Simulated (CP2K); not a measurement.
# CH3F3Si (SMILES C[Si](F)(F)F): PM6

What is the energy change on altering one bond length of CH3F3Si at PM6? 

The results are computed with CP2K 2026.2.

4 further runs of the same task are left out: 1 that didn't finish, 3 set aside as unsound or not needed.

## 1. The molecule

CH3F3Si has 8 atoms, charge 0, and is taken as a singlet. As SMILES, `C[Si](F)(F)F`. The shape is that of a PBE0-D4/def2-TZVP optimisation.

Bond lengths: C1–Si2 1.828 Å, Si2–F3 1.579 Å, Si2–F4 1.579 Å, Si2–F5 1.579 Å, C1–H6 1.092 Å, C1–H7 1.092 Å, C1–H8 1.092 Å. Some angles: C1–Si2–F3 111.8°, C1–Si2–F4 111.8°, C1–Si2–F5 111.8°, F3–Si2–F4 107.1°, F3–Si2–F5 107.1°, F4–Si2–F5 107.1°, Si2–C1–H6 110.5°, Si2–C1–H7 110.5°, Si2–C1–H8 110.5°, H6–C1–H7 108.4°.

## 2. The energy at PM6

Contents of molecule.inp:

```
&GLOBAL
   PROJECT molecule
   RUN_TYPE ENERGY
   PRINT_LEVEL MEDIUM
&END
&FORCE_EVAL
   METHOD QS
   &DFT
      &QS
         METHOD PM6
         EPS_DEFAULT 1.0E-10
         &SE
            &COULOMB
               CUTOFF [angstrom] 50
               RC_RANGE [angstrom] 0
            &END
            &EXCHANGE
               CUTOFF [angstrom] 50
               RC_RANGE [angstrom] 0
            &END
         &END
      &END
      &POISSON
         PERIODIC NONE
         POISSON_SOLVER ANALYTIC
      &END
      &SCF
         SCF_GUESS ATOMIC
         EPS_SCF 1.0E-07
         MAX_SCF 150
         ADDED_MOS 8
         &DIAGONALIZATION
            ALGORITHM STANDARD
         &END
         &MIXING
            METHOD DIRECT_P_MIXING
            ALPHA 0.4
         &END
      &END
      &PRINT
         &MOMENTS
            PERIODIC F
            REFERENCE COM
            MAX_MOMENT 1
         &END
         &MO ON
            ENERGIES T
            OCCUPATION_NUMBERS T
            NDIGITS 6
            &EACH
               QS_SCF 0
            &END
            ADD_LAST NUMERIC
         &END
         &HIRSHFELD OFF
         &END
      &END
   &END
   &SUBSYS
      &CELL
         ABC 15.6 14.9 15.5
         PERIODIC NONE
      &END
      &COORD
         C      6.842900     7.051900     8.470150
         Si     8.351000     7.376100     7.489750
         F      9.621600     6.687400     8.125350
         F      8.217600     6.831600     6.013750
         F      8.662200     8.920600     7.388350
         H      6.646000     5.979400     8.525650
         H      6.957900     7.434500     9.486250
         H      5.978400     7.538300     8.014050
      &END
   &END
&END
```

Command:

```sh
$ OMP_NUM_THREADS=1 cp2k.psmp -i molecule.inp > molecule.out 2>&1
```

Standard output:

```text
CP2K| version string:                                       CP2K version 2026.2
[...]
 GLOBAL| Method name                                                        CP2K
[...]
 GLOBAL| Run type                                                         ENERGY
[...]
                             - Atoms:                                          8
[...]
                             - Spherical basis functions:                     28
[...]
 Number of electrons:                                                         32
[...]
     1 P_Mix/Diag. 0.40E+00    0.0     0.78618342       -55.3490094203 -5.53E+01
[...]
    18 DIIS/Diag.  0.37E-07    0.0     0.00000010       -60.8596731007 -1.51E-12
  *** SCF run converged in    18 steps ***
  Core-core repulsion energy [eV]:                           2220.68589352354320
  Core Hamiltonian energy [eV]:                             -2787.02182501237576
  Two-electron integral energy [eV]:                        -2179.47998928018205
  Electronic energy [eV]:                                   -3876.76181965246678
  Total energy [eV]:                                        -1656.07592612892358
  Atomic reference energy [eV]:                              1643.18971230520833
  Heat of formation [kcal/mol]:                              -297.16317379804809
[...]
 SE_DIPOLE| Moment [Debye]          1.89771032       0.40769159      -1.23448118
 SE_DIPOLE| Derivative [a.u.]       0.00000000       0.00000000       0.00000000
 ENERGY| Total FORCE_EVAL ( QS ) energy [hartree]            -60.859673100745653
[...]
```

Wall time 0.3 s (1 thread of Arm Neoverse V1, shared host).

## 3. The distorted shape, same level

Contents of run.inp:

```
&GLOBAL
   PROJECT_NAME run
   RUN_TYPE ENERGY
   PRINT_LEVEL MEDIUM
&END

&FORCE_EVAL
   METHOD QS
   &DFT
      &QS
         METHOD PM6
         EPS_DEFAULT 1.0E-10
         &SE
            &COULOMB
               CUTOFF [angstrom] 50
               RC_RANGE [angstrom] 0
            &END
            &EXCHANGE
               CUTOFF [angstrom] 50
               RC_RANGE [angstrom] 0
            &END
         &END
      &END
      &POISSON
         PERIODIC NONE
         POISSON_SOLVER ANALYTIC
      &END
      &SCF
         SCF_GUESS ATOMIC
         EPS_SCF 1.0E-07
         MAX_SCF 150
         ADDED_MOS 8
         &DIAGONALIZATION
            ALGORITHM STANDARD
         &END
         &MIXING
            METHOD DIRECT_P_MIXING
            ALPHA 0.4
         &END
      &END
      ! extra output
      &PRINT
         &MOMENTS
            PERIODIC F
            REFERENCE COM
            MAX_MOMENT 1
         &END
         &MO ON
            ENERGIES T
            OCCUPATION_NUMBERS T
            NDIGITS 6
            &EACH
               QS_SCF 0
            &END
            ADD_LAST NUMERIC
         &END
         &HIRSHFELD OFF
         &END
      &END
   &END
   ! atoms, cell and kinds
   &SUBSYS
      &CELL
         ABC 16.7 14.9 15.5
         PERIODIC NONE
      &END
      &COORD
         C      6.884661     7.051900     8.470150
         Si     8.392761     7.376100     7.489750
         F     10.679839     6.136441     8.633829
         F      8.259361     6.831600     6.013750
         F      8.703961     8.920600     7.388350
         H      6.687761     5.979400     8.525650
         H      6.999661     7.434500     9.486250
         H      6.020161     7.538300     8.014050
      &END
   &END
&END
```

Command:

```sh
$ OMP_NUM_THREADS=1 cp2k.psmp run.inp > run.out
```

Standard output:

```text
CP2K| version string:                                       CP2K version 2026.2
[...]
 GLOBAL| Method name                                                        CP2K
[...]
 GLOBAL| Run type                                                         ENERGY
[...]
                             - Atoms:                                          8
[...]
                             - Spherical basis functions:                     28
[...]
 Number of electrons:                                                         32
[...]
     1 P_Mix/Diag. 0.40E+00    0.0     0.80901739       -55.6104700332 -5.56E+01
[...]
    26 DIIS/Diag.  0.26E-07    0.0     0.00000003       -60.6666178884 -2.13E-14
  *** SCF run converged in    26 steps ***
  Core-core repulsion energy [eV]:                           1982.20113500140542
  Core Hamiltonian energy [eV]:                             -2810.18424276828182
  Two-electron integral energy [eV]:                        -1645.67903774418210
  Electronic energy [eV]:                                   -3633.02376164037287
  Total energy [eV]:                                        -1650.82262663896745
  Atomic reference energy [eV]:                              1643.18971230520833
  Heat of formation [kcal/mol]:                              -176.01920003640464
[...]
 SE_DIPOLE| Moment [Debye]          7.99998663      -2.58810058       1.34420279
 SE_DIPOLE| Derivative [a.u.]       0.00000000       0.00000000       0.00000000
 ENERGY| Total FORCE_EVAL ( QS ) energy [hartree]            -60.666617888351865
[...]
```

Run time: 0.3 s. Hardware: 1 thread of Arm Neoverse V1, shared host.

## 4. Summary of results

At PM6:

```
                                                          quantity            value
                                         first shape: total energy     -60.85967 Eh
                                        first shape: dipole moment           2.30 D
                                          first shape: HOMO energy        -11.75 eV
                                          first shape: LUMO energy          0.76 eV
                                        first shape: HOMO–LUMO gap         12.51 eV
                                    first shape: heat of formation  -297.2 kcal/mol
                                     distorted shape: total energy     -60.66662 Eh
                                    distorted shape: dipole moment           8.51 D
                                      distorted shape: HOMO energy         -9.27 eV
                                      distorted shape: LUMO energy         -2.19 eV
                                    distorted shape: HOMO–LUMO gap          7.08 eV
                                distorted shape: heat of formation  -176.0 kcal/mol
energy change with the Si2–F3 bond stretched from 1.579 to 2.842 Å         5.253 eV
```

In words: One bond (distorted shape) is far stretched, which a spin-restricted single reference describes badly. With the Si2–F3 bond stretched from 1.579 to 2.842 Å the energy rises by 5.25 eV (507 kJ/mol). The first shape isn't relaxed at this level, so the change isn't measured from a minimum. A restricted reference can't describe the breaking bond well at this length.
